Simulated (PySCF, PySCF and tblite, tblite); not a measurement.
# C₅H₈FN: a scan of pyramidal angle, part 4 of 4

PySCF and tblite. Atoms count from 0. Earlier steps stand in the parts before.

## 17. Couplings, coordinate held at -36.8: B3LYP/pcJ-1+6-31G*

Job settings and geometry (Å):

```
{"job": {"kind": "j", "xc": "B3LYP", "basis": {"default": "6-31G*", "H": "pcJ-1", "F": "pcJ-1", "N": "pcJ-1"}, "nuclei": ["H", "F", "N"], "every": 2, "pop": false}, "charge": 0, "multiplicity": 1}
C     -1.672089    -0.724896     0.762572
C     -1.435653    -0.556883    -0.523500
F     -2.425244    -0.870275    -1.403503
C     -0.222806    -0.058007    -1.273349
N      0.922917     0.398226    -0.565503
C      1.688408    -0.127714     0.507186
C      1.108084     1.251892     0.552606
H     -0.943122    -0.502996     1.515537
H     -2.624679    -1.098442     1.095446
H     -0.557723     0.767462    -1.915240
H      0.107199    -0.867255    -1.937822
H      2.744005    -0.258849     0.303095
H      1.271000    -0.880749     1.170296
H      1.747910     2.108881     0.381609
H      0.292005     1.440903     1.244987
```

Standard output:

```text
coarse grid: 12544 points
cycle   1  E = -349.8191719879  dE =  1.002e+00  |g| = 5.792e-01  |ddm| = 3.348e+00
cycle   2  E = -349.7633305193  dE =  5.584e-02  |g| = 8.071e-01  |ddm| = 1.002e+00
cycle   3  E = -349.8842436820  dE = -1.209e-01  |g| = 1.069e-01  |ddm| = 5.974e-01
cycle   4  E = -349.8868444103  dE = -2.601e-03  |g| = 4.161e-02  |ddm| = 1.373e-01
cycle   5  E = -349.8872303325  dE = -3.859e-04  |g| = 1.411e-02  |ddm| = 4.275e-02
cycle   6  E = -349.8872660953  dE = -3.576e-05  |g| = 4.342e-03  |ddm| = 1.266e-02
cycle   7  E = -349.8872703340  dE = -4.239e-06  |g| = 4.892e-04  |ddm| = 3.764e-03
final grid: 121616 points
cycle   8  E = -349.8641133396  dE = -8.259e-05  |g| = 7.799e-03  |ddm| = 2.482e-02
cycle   9  E = -349.8641047322  dE =  8.607e-06  |g| = 1.048e-02  |ddm| = 1.441e-02
cycle  10  E = -349.8641271321  dE = -2.240e-05  |g| = 1.499e-03  |ddm| = 8.221e-03
cycle  11  E = -349.8641274887  dE = -3.566e-07  |g| = 2.844e-04  |ddm| = 1.133e-03
cycle  12  E = -349.8641275016  dE = -1.290e-08  |g| = 1.142e-04  |ddm| = 2.760e-04
cycle  13  E = -349.8641275044  dE = -2.843e-09  |g| = 3.777e-05  |ddm| = 1.120e-04
cycle  14  E = -349.8641275048  dE = -3.480e-10  |g| = 8.871e-06  |ddm| = 3.933e-05
converged SCF energy = -349.8641275048

Indirect spin-spin couplings (Hz)
  i      j    bonds     total        FC       PSO       DSO        SD
  2 F    4 N    3      5.528     5.253     1.074     0.103    -0.901
  2 F    7 H    3     48.202    51.914    -2.598    -2.270     1.155
  2 F    8 H    3     22.447    27.652    -4.098    -0.171    -0.936
  2 F    9 H    3     -1.433    -1.823     0.785     0.128    -0.524
  2 F   10 H    3     -3.676    -4.182     0.950    -0.018    -0.426
  2 F   11 H    5      2.601     2.873     0.770    -1.070     0.027
  2 F   12 H    5      2.073     2.691     0.132    -0.694    -0.056
  2 F   13 H    5      2.401     2.666     0.762    -1.044     0.016
  2 F   14 H    5      2.188     2.729     0.165    -0.645    -0.061
  4 N    7 H    4     -0.191    -0.198     0.040    -0.073     0.039
  4 N    8 H    4     -0.554    -0.608    -0.081     0.128     0.007
  4 N    9 H    2     -2.432    -2.418     0.005    -0.031     0.012
  4 N   10 H    2     -2.094    -2.074    -0.001    -0.030     0.011
  4 N   11 H    2     -7.256    -7.208    -0.231     0.093     0.089
  4 N   12 H    2      0.573     0.682    -0.229     0.132    -0.011
  4 N   13 H    2     -7.267    -7.220    -0.229     0.093     0.088
  4 N   14 H    2      0.550     0.659    -0.230     0.131    -0.010
  7 H    8 H    2     -6.039    -5.423     2.648    -3.264         -
  7 H    9 H    4     -2.404    -1.925     0.853    -1.332         -
  7 H   10 H    4     -2.679    -2.236     0.765    -1.208         -
  7 H   11 H    6     -0.229    -0.001     0.589    -0.817         -
  7 H   12 H    6      0.582    -0.305    -2.171     3.058         -
  7 H   13 H    6     -0.202     0.034     0.612    -0.848         -
  7 H   14 H    6      0.606    -0.234    -2.042     2.882         -
  8 H    9 H    4     -1.994    -1.427     1.115    -1.682         -
  8 H   10 H    4     -2.511    -1.945     1.097    -1.662         -
  8 H   11 H    6     -0.264     0.112     0.864    -1.241         -
  8 H   13 H    6     -0.277     0.097     0.856    -1.229         -
  9 H   10 H    2    -20.763   -20.404     1.339    -1.698         -
  9 H   11 H    4     -1.171    -0.830     1.356    -1.697         -
  9 H   12 H    4     -0.969    -0.505     1.358    -1.822         -
  9 H   13 H    4      0.723     0.876     0.460    -0.613         -
  9 H   14 H    4     -0.312    -0.162     0.339    -0.489         -
 10 H   11 H    4      0.730     0.883     0.462    -0.615         -
 10 H   12 H    4     -0.323    -0.188     0.298    -0.433         -
 10 H   13 H    4     -1.146    -0.800     1.378    -1.724         -
 10 H   14 H    4     -0.974    -0.511     1.350    -1.813         -
 11 H   12 H    2      2.046     2.772     2.085    -2.811         -
 11 H   13 H    3      3.558     3.721     0.385    -0.548         -
 11 H   14 H    3      0.921     1.779     1.945    -2.803         -
 12 H   13 H    3      0.891     1.749     1.943    -2.801         -
 12 H   14 H    3      4.997     5.085     0.086    -0.174         -
 13 H   14 H    2      2.057     2.788     2.084    -2.814         -
```

Wall time 19 s (1 thread of AMD EPYC 9R45, shared host); peak memory 0.95 GiB.

This run: HOMO -6.18 eV, LUMO 0.48 eV; dipole 1.63 D.

## 18. Couplings, coordinate held at 37.8: B3LYP/pcJ-1+6-31G*

Job settings and geometry (Å):

```
{"job": {"kind": "j", "xc": "B3LYP", "basis": {"default": "6-31G*", "H": "pcJ-1", "F": "pcJ-1", "N": "pcJ-1"}, "nuclei": ["H", "F", "N"], "every": 2, "pop": false}, "charge": 0, "multiplicity": 1}
C     -2.111071    -0.475445     0.593692
C     -1.586523    -0.482144    -0.614237
F     -2.391303    -0.578891    -1.702712
C     -0.142880    -0.387338    -1.008517
N      0.683544    -0.154214     0.124792
C      2.069814     0.094632     0.260218
C      1.036721     1.025502     0.823644
H     -1.475330    -0.408049     1.453951
H     -3.173270    -0.545173     0.743456
H     -0.060875     0.389668    -1.799231
H      0.164246    -1.338498    -1.460135
H      2.646716     0.447718    -0.593001
H      2.607209    -0.578508     0.915299
H      0.924494     1.995190     0.341721
H      0.831716     1.027938     1.886200
```

Standard output:

```text
coarse grid: 12544 points
cycle   1  E = -349.8218354208  dE =  1.014e+00  |g| = 5.776e-01  |ddm| = 3.358e+00
cycle   2  E = -349.7641263336  dE =  5.771e-02  |g| = 7.992e-01  |ddm| = 1.029e+00
cycle   3  E = -349.8876373473  dE = -1.235e-01  |g| = 1.099e-01  |ddm| = 6.216e-01
cycle   4  E = -349.8903876870  dE = -2.750e-03  |g| = 4.319e-02  |ddm| = 1.364e-01
cycle   5  E = -349.8907835848  dE = -3.959e-04  |g| = 1.433e-02  |ddm| = 4.137e-02
cycle   6  E = -349.8908211233  dE = -3.754e-05  |g| = 3.861e-03  |ddm| = 1.274e-02
cycle   7  E = -349.8908244667  dE = -3.343e-06  |g| = 4.389e-04  |ddm| = 3.269e-03
final grid: 121616 points
cycle   8  E = -349.8680422911  dE = -7.650e-05  |g| = 7.677e-03  |ddm| = 2.309e-02
cycle   9  E = -349.8680323959  dE =  9.895e-06  |g| = 1.075e-02  |ddm| = 1.466e-02
cycle  10  E = -349.8680553834  dE = -2.299e-05  |g| = 1.457e-03  |ddm| = 8.517e-03
cycle  11  E = -349.8680557454  dE = -3.620e-07  |g| = 2.664e-04  |ddm| = 1.144e-03
cycle  12  E = -349.8680557566  dE = -1.118e-08  |g| = 1.218e-04  |ddm| = 2.540e-04
cycle  13  E = -349.8680557599  dE = -3.324e-09  |g| = 2.919e-05  |ddm| = 1.083e-04
cycle  14  E = -349.8680557601  dE = -2.035e-10  |g| = 9.502e-06  |ddm| = 3.427e-05
converged SCF energy = -349.8680557601

Indirect spin-spin couplings (Hz)
  i      j    bonds     total        FC       PSO       DSO        SD
  2 F    4 N    3     -4.101    -4.955     0.914     0.099    -0.160
  2 F    7 H    3     45.677    50.384    -3.255    -2.303     0.851
  2 F    8 H    3     16.993    22.176    -4.018    -0.289    -0.876
  2 F    9 H    3      1.716     1.435     0.656     0.201    -0.577
  2 F   10 H    3     -4.618    -5.156     1.072    -0.251    -0.282
  2 F   11 H    5     -0.447    -0.300     0.601    -0.746    -0.002
  2 F   12 H    5     -0.181    -0.004     0.729    -0.999     0.093
  2 F   13 H    5      0.257     0.307     0.514    -0.547    -0.018
  2 F   14 H    5     -0.501    -0.052     0.514    -0.947    -0.016
  4 N    7 H    4     -0.678    -0.647     0.140    -0.212     0.041
  4 N    8 H    4     -0.875    -0.923    -0.063     0.104     0.007
  4 N    9 H    2      0.369     0.456    -0.113     0.035    -0.009
  4 N   10 H    2     -0.933    -0.897    -0.013    -0.026     0.004
  4 N   11 H    2      0.753     0.859    -0.236     0.139    -0.008
  4 N   12 H    2     -6.768    -6.715    -0.230     0.094     0.083
  4 N   13 H    2      0.646     0.756    -0.226     0.131    -0.015
  4 N   14 H    2     -6.440    -6.384    -0.233     0.089     0.089
  7 H    8 H    2     -4.564    -3.845     2.706    -3.425         -
  7 H    9 H    4     -2.442    -1.959     0.961    -1.444         -
  7 H   10 H    4     -3.080    -2.702     0.704    -1.082         -
  7 H   11 H    6     -0.188     0.031     0.866    -1.085         -
  7 H   14 H    6      0.567     0.044    -1.357     1.880         -
  8 H    9 H    4     -2.269    -1.684     1.140    -1.725         -
  8 H   10 H    4     -3.199    -2.610     1.104    -1.693         -
  8 H   11 H    6     -0.223     0.110     0.851    -1.184         -
  8 H   12 H    6     -0.278    -0.001     0.698    -0.975         -
  8 H   13 H    6     -0.278    -0.009     0.552    -0.821         -
  8 H   14 H    6     -0.188     0.008     0.371    -0.567         -
  9 H   10 H    2    -18.378   -18.068     1.310    -1.619         -
  9 H   11 H    4      1.084     0.912    -0.408     0.580         -
  9 H   12 H    4      0.717     1.129     1.324    -1.736         -
  9 H   13 H    4      1.331     1.073    -0.643     0.901         -
  9 H   14 H    4      0.289     0.697     1.216    -1.625         -
 10 H   11 H    4     -0.300    -0.260     0.122    -0.162         -
 10 H   12 H    4      0.537     0.706     0.482    -0.651         -
 10 H   13 H    4     -1.135    -0.726     1.259    -1.668         -
 10 H   14 H    4     -0.677    -0.283     1.479    -1.872         -
 11 H   12 H    2      2.646     3.436     2.169    -2.959         -
 11 H   13 H    3      5.205     5.313     0.126    -0.233         -
 11 H   14 H    3      0.929     1.802     1.960    -2.833         -
 12 H   13 H    3      0.948     1.819     1.978    -2.848         -
 12 H   14 H    3      3.455     3.622     0.390    -0.558         -
 13 H   14 H    2      2.286     3.047     2.100    -2.862         -
```

Wall time 20 s (1 thread of AMD EPYC 9R45, shared host); peak memory 1.1 GiB.

In short: HOMO -6.21 eV, LUMO 0.69 eV; dipole 2.01 D.

## 19. The scan in numbers

Job settings and geometry (Å):

```
{"job": {"smiles": "C=C(F)CN1CC1", "charge": 0, "mult": 1, "motion": "pyramidal angle", "what": "nitrogen in a small ring", "atoms": [4], "drives": [{"terms": [["t", [6, 3, 5, 4], 0.3333333333333333], ["t", [3, 5, 6, 4], 0.3333333333333333], ["t", [5, 6, 3, 4], 0.3333333333333333]], "values": [-1.3, -1, -0.7, -0.35, 0, 0.35, 0.7, 1, 1.3], "scaled": true}], "study": "scan", "seed": 963, "jobs": [{"kind": "nmr", "xc": "PBE0", "basis": "pcSseg-1", "solvent": "acetone", "every": 1}, {"kind": "j", "xc": "B3LYP", "basis": {"default": "6-31G*", "H": "pcJ-1", "F": "pcJ-1", "N": "pcJ-1"}, "nuclei": ["H", "F", "N"], "every": 2}], "xc": "PBE0", "basis": "pcSseg-1", "kind": "scan"}, "charge": 0, "multiplicity": 1}
C     -2.143627    -0.452472     0.568979
C     -1.549237    -0.418436    -0.605621
F     -2.289526    -0.344296    -1.741034
C     -0.080868    -0.444537    -0.902841
N      0.698632    -0.360304     0.305972
C      2.049324     0.127251     0.198465
C      0.994433     0.951342     0.825154
H     -1.555335    -0.518904     1.462782
H     -3.214546    -0.424241     0.655332
H      0.138874     0.372241    -1.615942
H      0.162391    -1.390985    -1.402203
H      2.421186     0.427143    -0.776197
H      2.773426    -0.379685     0.820253
H      0.633489     1.819843     0.283924
H      0.956970     1.044029     1.901063
```

Standard output:

```text
coordinate    xTB      DFT (kcal/mol)
   -54.30    9.476   11.311
   -48.00    3.979    6.201
   -36.80    5.978    8.608
   -18.70   12.174   14.866
    -0.20   14.722   17.286
    18.70   13.034   15.236
    37.80    4.941    6.327
    49.50    0.000    0.000
    55.20    3.798    2.082
```

Shieldings (ppm) of atoms that vary much, hydrogens weighed ten times:

```csv
coordinate (°),DFT energy (kcal/mol),H9,C3,F2,C6,H7
-54.3,11.31,27.73,128.4,269.6,158.6,26.84
-48.0,6.20,27.62,133.3,269.5,164.4,27.23
-36.8,8.61,27.39,136.4,272.9,166.9,27.71
-18.7,14.87,27.23,137.2,278.8,165.8,27.77
-0.2,17.29,27.31,137.2,282.7,164.7,27.45
18.7,15.24,27.67,136.6,283.2,163.8,26.97
37.8,6.33,28.60,133.2,279.6,163.4,26.66
49.5,0.00,29.64,125.6,278.4,159.7,26.58
55.2,2.08,30.14,118.4,278.5,153.8,26.55
```

Couplings (Hz) that vary most:

```csv
coordinate (°),F2–H8,F2–N4,H13–H14,H11–H12,F2–H9,N4–H11
-54.3,28.7,6.6,-3.0,-2.9,5.4,-6.9
-36.8,22.4,5.5,2.1,2.0,-1.4,-7.3
-0.2,16.5,-4.8,5.9,6.0,-3.4,-1.0
37.8,17.0,-4.1,2.3,2.6,1.7,0.8
55.2,17.4,0.9,-2.5,-2.3,0.7,0.2
```

## 20. Results

What follows sums up all 4 parts.

| quantity | value |
| --- | --- |
| energy range along the scan | DFT 17.29, xTB 14.72 kcal/mol |
| range of σ(H9) | 27.23 to 30.14 ppm |

The coupling F2–H8 swings from 16.5 to 28.7 Hz along the coordinate. The DFT energy changes by 17.29 kcal/mol over the points computed, against kT of 0.59 kcal/mol at 298 K.
